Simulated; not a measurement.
# SrPtS6: one candidate structure

Where does SrPtS6 go from the start given, KAsF6 type (R-3m, No. 166)?

Method: DFT PBE, scalar-relativistic, plane waves, PAW.

2 further runs of the same task are left out: 2 set aside as unsound or not needed. Runs told in other sessions of the task aren't counted.

**1. The structure to begin with**

Symmetry: R-3m, No. 166, trigonal system. Conventional cell: a = 8.283 Å, b = 8.283 Å, c = 8.151 Å, α = 90.00°, β = 90.00°, γ = 120.00°. Sr (site symmetry -3m) is surrounded by 12 S at 3.16 to 3.27 Å. Pt (site symmetry -3m) has 6 S at 2.04 Å in its first shell of neighbours. S (site symmetry m) has 1 Pt at 2.04 Å in its first shell of neighbours.

As a file:

```cif
data_structure
_symmetry_space_group_name_H-M 'P 1'
_symmetry_Int_Tables_number 1
_cell_length_a 5.4998
_cell_length_b 5.4998
_cell_length_c 5.4998
_cell_angle_alpha 97.698
_cell_angle_beta 97.698
_cell_angle_gamma 97.698
_cell_volume 161.41
loop_
_atom_site_label
_atom_site_type_symbol
_atom_site_fract_x
_atom_site_fract_y
_atom_site_fract_z
_atom_site_occupancy
Sr1 Sr 0.50000 0.50000 0.50000 1
Pt1 Pt 0.00000 0.00000 0.00000 1
S1 S 0.26500 0.26500 0.92600 1
S2 S 0.92600 0.26500 0.26500 1
S3 S 0.26500 0.92600 0.26500 1
S4 S 0.07400 0.73500 0.73500 1
S5 S 0.73500 0.73500 0.07400 1
S6 S 0.73500 0.07400 0.73500 1
```

**2. A first look at the start**

Contents of input.yaml:

```yaml
crystal:
  lattice:
    - [4.1412544472, 2.3909543699, 2.7169038053]
    - [-4.1412544472, 2.3909543699, 2.7169038053]
    - [0.0, -4.7819087397, 2.7169038053]
  atoms:
    - { symbol: Sr, position: [0.5, 0.5, 0.5] }
    - { symbol: Pt, position: [0.0, 0.0, 0.0] }
    - { symbol: S, position: [0.265, 0.265, 0.926] }
    - { symbol: S, position: [0.926, 0.265, 0.265] }
    - { symbol: S, position: [0.265, 0.926, 0.265] }
    - { symbol: S, position: [0.074, 0.735, 0.735] }
    - { symbol: S, position: [0.735, 0.735, 0.074] }
    - { symbol: S, position: [0.735, 0.074, 0.735] }
basis:
  ecutwfc: 420
kpoints:
  mp_grid: { grid: [3, 3, 3] }
hamiltonian:
  xc: pbe
scf:
  occupations: { method: gaussian, width: 0.1 }
  lower_state_search: "off"
output:
  forces: true
  stress: true
  eigenvalues: true
```

Launch:

```bash
> dft run input.yaml --threads 1 --pin off --max-ram 2560MiB --backend cpu --events-out ev --progress --plain --runs-dir out
```

What it wrote (excerpt; [...] marks lines left out):

```text
Warning: RAYON_NUM_THREADS=1 ignored (pool sized by the plan → 1); use --threads N
[...]
Pseudopotentials: kind: paw
Pseudopotential: Sr, paw, valence charge 10, recommended cutoff 420 eV (normal), Sr.paw
Pseudopotential: Pt, paw, valence charge 18, recommended cutoff 420 eV (normal), Pt.paw
Pseudopotential: S, paw, valence charge 6, recommended cutoff 420 eV (normal), S.paw
Functional definition: PBE
[...]
Crystal: 8 atoms, lattice volume = 161.409 Å³
Basis set: ecut = 420 eV, 3123 PW (Γ), exchange–correlation on 80×80×80 points (8 copies of the dense FFT grid, shifted against one another)
Bands: 40, of which v1, the nominal top of the filled ones, is band 32 counted from 1 (31 counted from 0)
Symmetry: 12 space group operations
[...]
Entropy (-TS):   -0.047739 eV (-5.967 meV/atom)
Fermi energy:    8.066330 eV
[...]
--- Forces (eV/Å), atoms counted from 1 ---
  atom   1  Sr    -0.00000000     0.00000000     0.00000000
  atom   2  Pt     0.00000000     0.00000000     0.00000000
  atom   3  S     -0.00000000     7.01935603     5.87145149
  atom   4  S     -6.07894064    -3.50967802     5.87145149
  atom   5  S      6.07894064    -3.50967802     5.87145149
  atom   6  S      6.07894064     3.50967802    -5.87145149
  atom   7  S      0.00000000    -7.01935603    -5.87145149
  atom   8  S     -6.07894064     3.50967802    -5.87145149
[...]
--- Stress (GPa, compression-positive) ---
       29.825088       0.000000       0.000000
        0.000000      29.825088       0.000000
        0.000000       0.000000      42.370483
  P = ⅓ Tr σ = 34.0069 GPa (340.069 kbar)
--- Band table (eV; the first three rows and the last of 6) ---
[...]
```

Wall time 2.1 s (1 thread of Arm Neoverse V2, shared host); peak memory 0.38 GiB.

The probe gives pressure 34.0 GPa, largest force 9.15 eV/Å, gap on this mesh 0.04 eV. With stress or forces this large, a rough relaxation on a coarse mesh goes ahead of the careful one.

**3. A loose first relaxation**

input.yaml: that of step 2 with these lines changed.

```diff
@@ -27 +27,6 @@
   eigenvalues: true
+relax:
+  adjacent_minimum: "off"
+  f_tol: 0.04
+  max_steps: 70
+  cell: { stress_tol: 0.4 }
```

Launch:

```bash
> dft run input.yaml --threads 1 --pin off --max-ram 2560MiB --backend cpu --events-out ev --progress --plain --runs-dir out
```

What it wrote:

```text
Warning: RAYON_NUM_THREADS=1 ignored (pool sized by the plan → 1); use --threads N
Engine: dft, aarch64-unknown-linux-gnu
Pseudopotentials: kind: paw
Pseudopotential: Sr, paw, valence charge 10, recommended cutoff 420 eV (normal), Sr.paw
Pseudopotential: Pt, paw, valence charge 18, recommended cutoff 420 eV (normal), Pt.paw
Pseudopotential: S, paw, valence charge 6, recommended cutoff 420 eV (normal), S.paw
Functional definition: PBE
  parameter kappa = 0.804
  parameter beta = 0.06672455060314922
  exchange = pbe_x(kappa = kappa, mu = beta*pi^2/3)
  correlation = pbe_c(beta = beta)
Crystal: 8 atoms, lattice volume = 161.409 Å³
Basis set: ecut = 420 eV, 3123 PW (Γ), exchange–correlation on 80×80×80 points (8 copies of the dense FFT grid, shifted against one another)
Bands: 40, of which v1, the nominal top of the filled ones, is band 32 counted from 1 (31 counted from 0)
Symmetry: 12 space group operations
Space group: R-3m (ITA 166), of the structure as read, at distance tolerance 5.4e-5 Å
k-points: 6 of 27
Non-local potential: Sr, projectors of the file, l = 0: 3, l = 1: 2, l = 2: 2
Non-local potential: Pt, projectors of the file, l = 0: 3, l = 1: 2, l = 2: 2, l = 3: 1
Non-local potential: S, projectors of the file, l = 0: 2, l = 1: 2, l = 2: 2
PAW form: soft (Blöchl's): semilocal exchange-correlation on the pseudo side does not see the compensation charge
PAW one-centre angular grid: Sr, 110 points (default); XC on 64 Gauss nodes
PAW one-centre angular grid: Pt, 590 points (default); XC on 64 Gauss nodes
PAW one-centre angular grid: S, 110 points (default); XC on 64 Gauss nodes
Initial density: superposition of atomic densities (neutral atoms: chi_scale 0, normalization atom), corrected by the library's trained network
Initial wavefunctions: pseudopotential atomic-orbital guess
Functional: x = pbe(κ = 0.804, μ = 0.2195149727645171), c = pbe(β = 0.06672455060314922)
SCF iter   1: F=—  HF=-21473.432398 eV  |F-HF|=—  |Δ(HF+E_count)|=         —  Δρ=4.66e-3  dr2=3.81e-2  ethr=1.77e-3  ⟨swp⟩=8.7  Hψ=1195  notcnv=0  defer=3
preconditioner: auto → Kerker (q_TF=auto, 2.338 Å⁻¹)  [metal: Δε(μ)=0.064 eV  Ē_g=10.405 eV  σ=0.100 eV  W_gap=0.34  n_scr=32 (ndim 8)  ℏωp=21.5 eV  f_vac=0.000  D(μ)=8.25/eV (n_scr^D=80)]
SCF iter   2: F=—  HF=-21473.421109 eV  |F-HF|=—  |Δ(HF+E_count)|=   1.13e-2  Δρ=2.62e-3  dr2=1.77e-2  ethr=5.96e-5  ⟨swp⟩=2.3  Hψ=423  notcnv=0  defer=4
SCF iter   3: F=—  HF=-21473.418669 eV  |F-HF|=—  |Δ(HF+E_count)|=   2.44e-3  Δρ=7.49e-4  dr2=1.36e-3  ethr=2.76e-5  ⟨swp⟩=2.0  Hψ=304  notcnv=0  defer=4
SCF iter   4: F=—  HF=-21473.418510 eV  |F-HF|=—  |Δ(HF+E_count)|=   1.58e-4  Δρ=2.77e-4  dr2=4.53e-4  ethr=2.13e-6  ⟨swp⟩=2.2  Hψ=387  notcnv=0  defer=4
SCF iter   5: F=—  HF=-21473.418425 eV  |F-HF|=—  |Δ(HF+E_count)|=   8.57e-5  Δρ=8.90e-5  dr2=3.31e-5  ethr=7.08e-7  ⟨swp⟩=2.0  Hψ=295  notcnv=0  defer=4
SCF iter   6: F=—  HF=-21473.418325 eV  |F-HF|=—  |Δ(HF+E_count)|=   1.00e-4  Δρ=1.97e-5  dr2=8.42e-7  ethr=5.17e-8  ⟨swp⟩=2.0  Hψ=389  notcnv=0  defer=5
SCF iter   7: F=-21473.418325 eV  HF=-21473.418325 eV  |F-HF|=4.32e-8  |Δ(HF+E_count)|=   5.07e-7  Δρ=5.96e-6  dr2=7.70e-8  ethr=1.56e-10  ⟨swp⟩=11.5  Hψ=1181  notcnv=0
SCF 1 converged in 7 iterations: F = -21473.418325 eV  dr2 = 7.70e-8
relax step   1: F+E_penalty+E_count = -21473.41832522 eV  Δ(F+E_penalty+E_count) = +0.000e0 eV  max|allowed force component| = 7.019e0 eV/Å  Δτ_max = 0.0000 Å  P = +34.007 GPa  Ω = 161.409 Å³  (7 SCF iters, dr2 threshold 1.00e-7 eV, accepted)
Crystal: 8 atoms, lattice volume = 172.219 Å³
Basis set: ecut = 420 eV, 3381 PW (Γ), exchange–correlation on 80×80×80 points (8 copies of the dense FFT grid, shifted against one another)
Initial density: handed on by an earlier stage of this run
Initial wavefunctions: those handed on with the density
iter 1 solved again at ethr=1.01e-3 eV; its pass at ethr=3.10e-3 eV (dr2=6.44e-1 eV) is discarded
SCF iter   1: F=—  HF=-21480.203518 eV  |F-HF|=—  |Δ(HF+E_count)|=         —  Δρ=1.72e-2  dr2=6.58e-1  ethr=1.01e-3  ⟨swp⟩=1.0  Hψ=1451  notcnv=0
preconditioner: auto → Resta (q_TF=auto, 2.313 Å⁻¹)  ε∞=5.8  [insulator: Δε(μ)=0.152 eV  Ē_g=9.445 eV  σ=0.100 eV  W_gap=0.70  n_scr=32 (ndim 8)  ℏωp=20.8 eV  f_vac=0.000  D(μ)=3.34/eV (n_scr^D=18)  ε∞_Penn≈5.8]
SCF iter   2: F=—  HF=-21480.119914 eV  |F-HF|=—  |Δ(HF+E_count)|=   8.36e-2  Δρ=8.78e-3  dr2=1.46e-1  ethr=1.01e-3  ⟨swp⟩=2.0  Hψ=253  notcnv=0
SCF iter   3: F=—  HF=-21480.101928 eV  |F-HF|=—  |Δ(HF+E_count)|=   1.80e-2  Δρ=1.27e-3  dr2=3.09e-3  ethr=2.28e-4  ⟨swp⟩=2.2  Hψ=425  notcnv=0
SCF iter   4: F=—  HF=-21480.102416 eV  |F-HF|=—  |Δ(HF+E_count)|=   4.88e-4  Δρ=3.16e-4  dr2=1.93e-4  ethr=4.83e-6  ⟨swp⟩=2.7  Hψ=411  notcnv=0
SCF iter   5: F=—  HF=-21480.102464 eV  |F-HF|=—  |Δ(HF+E_count)|=   4.79e-5  Δρ=4.88e-5  dr2=4.16e-6  ethr=3.02e-7  ⟨swp⟩=2.2  Hψ=351  notcnv=0
SCF iter   6: F=-21480.102469 eV  HF=-21480.102469 eV  |F-HF|=1.84e-7  |Δ(HF+E_count)|=   5.31e-6  Δρ=1.11e-5  dr2=1.66e-7  ethr=1.25e-9  ⟨swp⟩=10.8  Hψ=1207  notcnv=0
SCF 2 converged in 6 iterations: F = -21480.102469 eV  dr2 = 1.66e-7
relax step   2: F+E_penalty+E_count = -21480.10246913 eV  Δ(F+E_penalty+E_count) = -6.684e0 eV  max|allowed force component| = 1.099e0 eV/Å  Δτ_max = 0.1949 Å  P = +2.660 GPa  Ω = 172.219 Å³  energy of the carried Pulay correction = -1.358e-3 eV  (6 SCF iters, dr2 threshold 8.00e-7 eV, accepted)
Crystal: 8 atoms, lattice volume = 172.629 Å³
iter 1 solved again at ethr=2.11e-6 eV; its pass at ethr=3.10e-3 eV (dr2=1.35e-3 eV) is discarded
SCF iter   1: F=—  HF=-21480.195725 eV  |F-HF|=—  |Δ(HF+E_count)|=         —  Δρ=9.21e-4  dr2=1.57e-3  ethr=2.11e-6  ⟨swp⟩=2.2  Hψ=1410  notcnv=0
preconditioner: auto → Kerker (q_TF=auto, 2.312 Å⁻¹)  [metal: Δε(μ)=0.095 eV  Ē_g=9.409 eV  σ=0.100 eV  W_gap=0.46  n_scr=32 (ndim 8)  ℏωp=20.8 eV  f_vac=0.000  D(μ)=2.80/eV (n_scr^D=12)]
SCF iter   2: F=—  HF=-21480.195600 eV  |F-HF|=—  |Δ(HF+E_count)|=   1.25e-4  Δρ=5.28e-4  dr2=5.54e-4  ethr=2.11e-6  ⟨swp⟩=1.0  Hψ=240  notcnv=0
SCF iter   3: F=—  HF=-21480.195500 eV  |F-HF|=—  |Δ(HF+E_count)|=   9.98e-5  Δρ=7.94e-5  dr2=2.35e-5  ethr=8.66e-7  ⟨swp⟩=2.5  Hψ=397  notcnv=0
SCF iter   4: F=—  HF=-21480.195500 eV  |F-HF|=—  |Δ(HF+E_count)|=   1.78e-7  Δρ=2.69e-5  dr2=1.85e-6  ethr=3.68e-8  ⟨swp⟩=2.7  Hψ=401  notcnv=0
iter 5 did not close the SCF: its close was put off for the readings that it lacked (scf_convergence_deferred on its scf_iter line)
SCF iter   5: F=-21480.195501 eV  HF=-21480.195501 eV  |F-HF|=3.35e-9  |Δ(HF+E_count)|=   3.82e-7  Δρ=5.51e-6  dr2=8.96e-8  ethr=2.89e-9  ⟨swp⟩=2.0  Hψ=321  notcnv=0
SCF iter   6: F=-21480.195501 eV  HF=-21480.195501 eV  |F-HF|=1.24e-9  |Δ(HF+E_count)|=   3.02e-8  Δρ=1.45e-6  dr2=6.81e-9  ethr=1.40e-10  ⟨swp⟩=3.2  Hψ=895  notcnv=0
SCF 3 converged in 6 iterations: F = -21480.195501 eV  dr2 = 6.81e-9
relax step   3: F+E_penalty+E_count = -21480.19550065 eV  Δ(F+E_penalty+E_count) = -9.303e-2 eV  max|allowed force component| = 9.831e-1 eV/Å  Δτ_max = 0.0026 Å  P = +2.206 GPa  Ω = 172.629 Å³  energy of the carried Pulay correction = -1.408e-3 eV  (6 SCF iters, dr2 threshold 8.00e-7 eV, accepted)
[... 11 lines left out ...]
relax step   4: F+E_penalty+E_count = -21480.74221601 eV  Δ(F+E_penalty+E_count) = -5.467e-1 eV  max|allowed force component| = 1.122e-1 eV/Å  Δτ_max = 0.0722 Å  P = +0.414 GPa  Ω = 168.930 Å³  energy of the carried Pulay correction = -9.544e-4 eV  (6 SCF iters, dr2 threshold 8.00e-7 eV, accepted)
[... 12 lines left out ...]
relax step   5: F+E_penalty+E_count = -21480.84629632 eV  Δ(F+E_penalty+E_count) = -1.041e-1 eV  max|allowed force component| = 1.322e-1 eV/Å  Δτ_max = 0.0119 Å  P = -0.480 GPa  Ω = 170.448 Å³  energy of the carried Pulay correction = -1.142e-3 eV  (6 SCF iters, dr2 threshold 8.00e-7 eV, accepted)
[... 12 lines left out ...]
relax step   6: F+E_penalty+E_count = -21480.85812689 eV  Δ(F+E_penalty+E_count) = -1.183e-2 eV  max|allowed force component| = 5.356e-2 eV/Å  Δτ_max = 0.0176 Å  P = -0.252 GPa  Ω = 170.752 Å³  energy of the carried Pulay correction = -1.179e-3 eV  (6 SCF iters, dr2 threshold 8.00e-7 eV, accepted)
[... 12 lines left out ...]
relax step   7: F+E_penalty+E_count = -21480.86257952 eV  Δ(F+E_penalty+E_count) = -4.453e-3 eV  max|allowed force component| = 1.811e-2 eV/Å  Δτ_max = 0.0223 Å  P = +0.028 GPa  Ω = 170.289 Å³  energy of the carried Pulay correction = -1.122e-3 eV  (6 SCF iters, dr2 threshold 1.79e-7 eV, accepted)
Initial wavefunctions: pseudopotential atomic-orbital guess (no wavefunctions were taken with the density)
iter 1 solved again at ethr=1.45e-6 eV; its pass at ethr=3.10e-3 eV (dr2=9.25e-4 eV) is discarded
SCF iter   1: F=—  HF=-21480.872601 eV  |F-HF|=—  |Δ(HF+E_count)|=         —  Δρ=3.89e-4  dr2=2.55e-5  ethr=1.45e-6  ⟨swp⟩=3.0  Hψ=1815  notcnv=0
preconditioner: auto → Resta (q_TF=auto, 2.318 Å⁻¹)  ε∞=5.9  [insulator: Δε(μ)=0.283 eV  Ē_g=9.404 eV  σ=0.100 eV  W_gap=0.95  n_scr=32 (ndim 8)  ℏωp=20.9 eV  f_vac=0.000  D(μ)=0.69/eV (n_scr^D=0)  ε∞_Penn≈5.9]
SCF iter   2: F=—  HF=-21480.873251 eV  |F-HF|=—  |Δ(HF+E_count)|=   6.50e-4  Δρ=2.01e-4  dr2=6.09e-6  ethr=3.99e-8  ⟨swp⟩=2.5  Hψ=441  notcnv=0
SCF iter   3: F=—  HF=-21480.873350 eV  |F-HF|=—  |Δ(HF+E_count)|=   9.89e-5  Δρ=1.62e-5  dr2=5.36e-8  ethr=9.52e-9  ⟨swp⟩=2.0  Hψ=367  notcnv=0
iter 4 did not close the SCF: its close was put off for the readings that it lacked (scf_convergence_deferred on its scf_iter line)
SCF iter   4: F=-21480.873350 eV  HF=-21480.873350 eV  |F-HF|=4.70e-9  |Δ(HF+E_count)|=   4.08e-7  Δρ=1.65e-6  dr2=1.45e-9  ethr=8.38e-11  ⟨swp⟩=2.0  Hψ=432  notcnv=0
iter 5 did not close the SCF: its close was put off for the readings that it lacked (scf_convergence_deferred on its scf_iter line)
SCF iter   5: F=-21480.873350 eV  HF=-21480.873350 eV  |F-HF|=0.00e0  |Δ(HF+E_count)|=   4.96e-9  Δρ=1.58e-7  dr2=2.85e-11  ethr=2.26e-12  ⟨swp⟩=2.0  Hψ=420  notcnv=0
SCF iter   6: F=-21480.873350 eV  HF=-21480.873350 eV  |F-HF|=7.28e-12  |Δ(HF+E_count)|=    0.00e0  Δρ=3.14e-8  dr2=1.78e-12  ethr=1.00e-12  ⟨swp⟩=2.8  Hψ=618  notcnv=0
SCF 8 converged in 6 iterations: F = -21480.873350 eV  dr2 = 1.78e-12
relax step   8: F+E_penalty+E_count = -21480.87335010 eV  Δ(F+E_penalty+E_count) = -1.077e-2 eV  max|allowed force component| = 1.901e-2 eV/Å  Δτ_max = 0.0000 Å  P = +0.128 GPa  Ω = 170.289 Å³  stress off target by 1.40e-1 GPa  SCF on the basis re-selected at this cell (its energy is not comparable with the rows above)  (6 SCF iters)
basis re-selected at this cell: Δ(F+E_penalty+E_count) = -1.077e-2 eV, ΔP = +0.099 GPa vs the last step (what re-selecting the basis moved, of the pressure what is left beyond the Pulay correction that the steps carried, after the strain that the cell walked since its last selection, with what the two solves' SCF thresholds leave and, on support functions, any second-order correction that the steps lacked; it is no measure of the basis error at this ecutwfc). This SCF's stress stands 1.40e-1 GPa from its target on what of the cell is left free (relax.cell.stress_tol is 4.00e-1 GPa) and its largest allowed force component is 1.90e-2 eV/Å (relax.f_tol is 4.00e-2 eV/Å): within both
SCF converged after 6 iterations
Free energy (F): -21480.873350 eV
Harris-Foulkes:  -21480.873350 eV  (|F-HF|=7.28e-12)
Internal energy: -21480.869878 eV  (E = F + TS)
E sigma→0 (E₀):  -21480.871614 eV
Entropy (-TS):   -0.003472 eV (-0.434 meV/atom)
Fermi energy:    7.428130 eV
--- Per-component energies (eV) ---
  E_band       = -468.704730
  E_kinetic    = 1511.331466
  E_local      = -4472.132868  (includes V_loc(G=0)·N_el)
  E_nonlocal   = 573.205967
  E_hartree    = 1629.738098
  E_xc         = -1012.830029
  E_vxc        = -983.057661  (∫ρ·V_xc dr)
  E_paw        = -15748.921333  (= ΣΔE_a)
  E_vpaw       = -357.528037  (= ΣTr[D̂ρ^β])
  E_aug_tail   = 0.000198  (compensation charges beyond the density's cutoff)
  E_ewald      = -3961.261378
  E_smearing   = -0.003472  (= −TS)
  E_closure    = 0.000000  (closes the sum)
  Σ components = -21480.873350   (vs F -21480.873350, Δ=0.00e0)
--- Forces (eV/Å), atoms counted from 1 ---
  atom   1  Sr    -0.00000000     0.00000000     0.00000000
  atom   2  Pt     0.00000000     0.00000000     0.00000000
  atom   3  S      0.00000000    -0.01901415     0.01057033
  atom   4  S      0.01646674     0.00950708     0.01057033
  atom   5  S     -0.01646674     0.00950708     0.01057033
  atom   6  S     -0.01646674    -0.00950708    -0.01057033
  atom   7  S      0.00000000     0.01901415    -0.01057033
  atom   8  S      0.01646674    -0.00950708    -0.01057033
  max |Σ_I F_I| component: 1.21e-17 eV/Å
--- Stress (GPa, compression-positive) ---
        0.121994       0.000000      -0.000000
        0.000000       0.121994       0.000000
       -0.000000       0.000000       0.139663
  P = ⅓ Tr σ = 0.1279 GPa (1.279 kbar)
--- Band table (eV; the first three rows and the last of 6) ---
  k-point 0: bands = ["-91.8962", "-46.3551", "-45.9738", "-45.9738", "-26.6660", "-8.8629", "-8.8629", "-8.7294", "-6.9786", "-4.9503", "-4.6037", "-4.6037", "-4.2898", "-4.2898", "0.5844", "1.7861", "1.7861", "2.6858", "2.6858", "3.0132", "4.4573", "4.4573", "4.6580", "4.6835", "5.5698", "5.7486", "5.7486", "5.7895", "5.7895", "5.9249", "6.3752", "6.3752", "8.2808", "8.2808", "8.5241", "8.5241", "9.5929", "11.9392", "13.1715", "13.3953"]
  k-point 1: bands = ["-91.8962", "-46.3551", "-45.9738", "-45.9738", "-26.6658", "-8.9190", "-8.8624", "-8.7325", "-6.5997", "-5.5321", "-4.6492", "-4.5852", "-4.2286", "-4.2134", "1.1307", "2.0411", "2.1281", "2.3576", "2.9509", "2.9810", "3.7102", "3.8988", "4.0965", "4.5894", "5.1321", "5.2187", "5.5905", "6.0419", "6.3047", "6.3923", "6.9318", "6.9327", "7.5691", "8.4078", "8.8212", "9.2560", "9.8140", "12.1332", "13.1680", "13.5514"]
  k-point 2: bands = ["-91.8962", "-46.3551", "-45.9738", "-45.9738", "-26.6656", "-8.9092", "-8.8936", "-8.7386", "-6.3857", "-5.5636", "-4.9391", "-4.7791", "-4.2430", "-3.9309", "1.3773", "1.8577", "2.2384", "2.6836", "2.8608", "2.9324", "3.3033", "3.6715", "4.3388", "4.9956", "5.1719", "5.2312", "5.5447", "5.5600", "6.0903", "6.1118", "7.0080", "7.1996", "8.0009", "8.2735", "8.7754", "9.6419", "9.9200", "12.3203", "12.7192", "13.2441"]
  k-point 5: bands = ["-91.8962", "-46.3551", "-45.9738", "-45.9738", "-26.6654", "-8.9176", "-8.9076", "-8.7476", "-6.1324", "-5.7115", "-5.0377", "-4.8889", "-4.0776", "-3.9320", "1.5373", "1.6580", "1.7407", "2.3030", "2.7344", "2.8042", "3.2510", "4.1991", "4.3693", "4.9937", "5.3456", "5.7599", "6.1106", "6.1827", "6.4287", "6.4379", "7.0275", "7.0781", "7.8490", "7.9852", "8.6841", "9.1072", "9.4764", "11.7401", "12.5155", "13.1194"]
--- Relaxed structure (7 steps of the walk, 7 accepted, 1 SCFs on fresh bases) ---
  F+E_penalty+E_count = -21480.87335010 eV   max|allowed force component| = 1.901e-2 eV/Å   (the final SCF, on the basis selected at the relaxed cell)
  cell:  # Å, volume = 170.2890 Å³
    - [3.9535069770104903, 2.2825583174393635, 3.1450745804428712]
    - [-3.9535069770104903, 2.2825583174393635, 3.1450745804428712]
    - [5.871752158581655e-33, -4.565116634820848, 3.1450745804848776]
  atoms:
    - { symbol: Sr, position: [0.5, 0.5, 0.49999999999999994] }
    - { symbol: Pt, position: [-1.6423714610260786e-18, -1.563829884821785e-18, -7.868726699835787e-19] }
    - { symbol: S, position: [0.29907257510682744, 0.29907257510682744, 0.9403648776416739] }
    - { symbol: S, position: [0.9403648776416738, 0.2990725751068272, 0.29907257510682717] }
    - { symbol: S, position: [0.2990725751068272, 0.9403648776416738, 0.29907257510682717] }
    - { symbol: S, position: [0.05963512235832619, 0.7009274248931727, 0.7009274248931725] }
    - { symbol: S, position: [0.7009274248931727, 0.7009274248931727, 0.05963512235832635] }
    - { symbol: S, position: [0.7009274248931727, 0.05963512235832619, 0.7009274248931725] }
```

Wall time 19 s (1 thread of Arm Neoverse V2, shared host); peak memory 0.38 GiB.

Step by step:

| step | energy from step 1 (eV/cell) | largest force component (eV/Å) | pressure (GPa) | volume (Å³) |
| --- | --- | --- | --- | --- |
| 1 | 0.0000 | 7.0194 | 34.01 | 161.41 |
| 2 | -6.6841 | 1.0988 | 2.66 | 172.22 |
| 3 | -6.7772 | 0.9831 | 2.21 | 172.63 |
| 4 | -7.3239 | 0.1122 | 0.41 | 168.93 |
| 5 | -7.4280 | 0.1322 | -0.48 | 170.45 |
| 6 | -7.4398 | 0.0536 | -0.25 | 170.75 |
| 7 | -7.4443 | 0.0181 | 0.03 | 170.29 |
| 8 | -7.4550 | 0.0190 | 0.13 | 170.29 |

Step 1 is the start. Step 8 repeats the geometry before it on a plane-wave basis chosen anew for that cell, so its energy need not be comparable with the rows above.

Lengths and angles in the start's conventional setting:

|  | before | after | change |
| --- | --- | --- | --- |
| a (Å) | 8.283 | 7.907 | -4.5 % |
| b (Å) | 8.283 | 7.907 | -4.5 % |
| c (Å) | 8.151 | 9.435 | +15.8 % |
| volume (Å³/atom) | 20.18 | 21.29 | +5.5 % |
| shortest distance (Å) | 2.040 | 2.356 | +15.5 % |
| space group (0.01 Å) | R-3m | R-3m | same |

Forces and stress were held to the start's 12 operations: a distortion of lower symmetry was not tested.

(Continued in part 2 of 3.)
